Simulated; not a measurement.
# OH (SMILES [OH]): UB3LYP/cc-pVDZ

What is the electronic atomisation energy of OH at UB3LYP/cc-pVDZ? 

The results are computed with an electronic-structure code.

62 further runs of the same task are left out: 62 set aside as unsound or not needed.

## (1) The structure to begin with

OH has 2 atoms, charge 0, and is taken as a doublet. SMILES: `[OH]`. The shape is that of a GFN2-xTB optimisation.

Bond lengths: O1–H2 0.963 Å.

## (2) A single-point energy at UB3LYP/cc-pVDZ

File in.yaml:

```yaml
crystal:
  periodic: [false, false, false]
  atoms:
    - {symbol: O, position_ang: [0.411770, -0.131830, 0.212430]}
    - {symbol: H, position_ang: [-0.411770, 0.131830, -0.212430]}
basis:
  gaussian: {orbitals: cc-pVDZ}
magnetization: {spin_polarized: true, initial_magnetization: 1}
hamiltonian: {xc: {name: B3LYP}}
accuracy: high
```

Run with:

```
$ dft run in.yaml --threads 1 --pin off --max-ram 2610MiB --events-out events.jsonl --progress --plain --runs-dir runs
```

Standard output:

```text
Warning: RAYON_NUM_THREADS=1 ignored (pool sized by the plan → 1); use --threads N
Functional definition: B3LYP
  name "B3LYP"
  parameter a0 = 0.2
  parameter ax = 0.72
  parameter ac = 0.81
  exchange = (1 - a0 - ax)*slater_x + ax*b88_x + a0*exact_x
  correlation = (1 - ac)*vwn_rpa_c + ac*lyp_c
305 factors; integrals over basis functions are off by at most 1.6e-9 eV
mean field evaluation 1: about -2059.7278 eV, gradient 1.7e1 eV
mean field evaluation 2: about -2059.5278 eV, gradient 1.9e1 eV
mean field evaluation 4: about -2060.7662 eV, gradient 3.0e-1 eV
mean field evaluation 8: about -2060.7655 eV, gradient 1.3e-3 eV
mean field evaluation 16: about -2060.7655 eV, gradient 4.1e-8 eV
mean field -2060.76546860 eV, -75.7317341340 hartree, gradient 4.1e-8 eV, S^2 0.751699; 0 other end points of the search recorded, 0 dependent functions left out
reference -2060.76548552 eV, -75.7317347560 hartree; 5, 4 occupied and 14, 15 virtual orbitals, 305 factors
Total energy: -2060.76548552 eV, -75.7317347560 hartree
```

Run time: 0.42 s. Hardware: 1 thread of Arm Neoverse V2, shared host.

## (3) The H atom at the same level

File run.yaml:

```yaml
crystal:
  periodic: [false, false, false]
  atoms:
    - symbol: H
      position_ang: [0.000000, 0.000000, 0.000000]
basis:
  gaussian: {orbitals: cc-pVDZ}
magnetization: {spin_polarized: true, initial_magnetization: 1}
accuracy: high
hamiltonian: {xc: {name: B3LYP}}
```

Run the same way, it converges to -0.50126 Eh (log not shown).

## (4) The O atom

File in.yaml:

```yaml
crystal:
  periodic: [false, false, false]
  atoms:
    - {symbol: O, position_ang: [0.000000, 0.000000, 0.000000]}
basis:
  gaussian: {orbitals: cc-pVDZ}
magnetization: {spin_polarized: true, initial_magnetization: 2}
hamiltonian: {xc: {name: B3LYP}}
accuracy: high
```

Run the same way, it converges to -75.06850 Eh (log not shown).

## (5) What came out

At UB3LYP/cc-pVDZ:

```
                     quantity         value
       molecule: total energy  -75.73173 Eh
               molecule: ⟨S²⟩         0.752
         H atom: total energy   -0.50126 Eh
                 H atom: ⟨S²⟩         0.750
         O atom: total energy  -75.06850 Eh
                 O atom: ⟨S²⟩         2.002
electronic atomisation energy      4.408 eV
```

Taking the molecule apart into free atoms costs 4.41 eV (425 kJ/mol), before zero-point energy and without spin-orbit coupling.
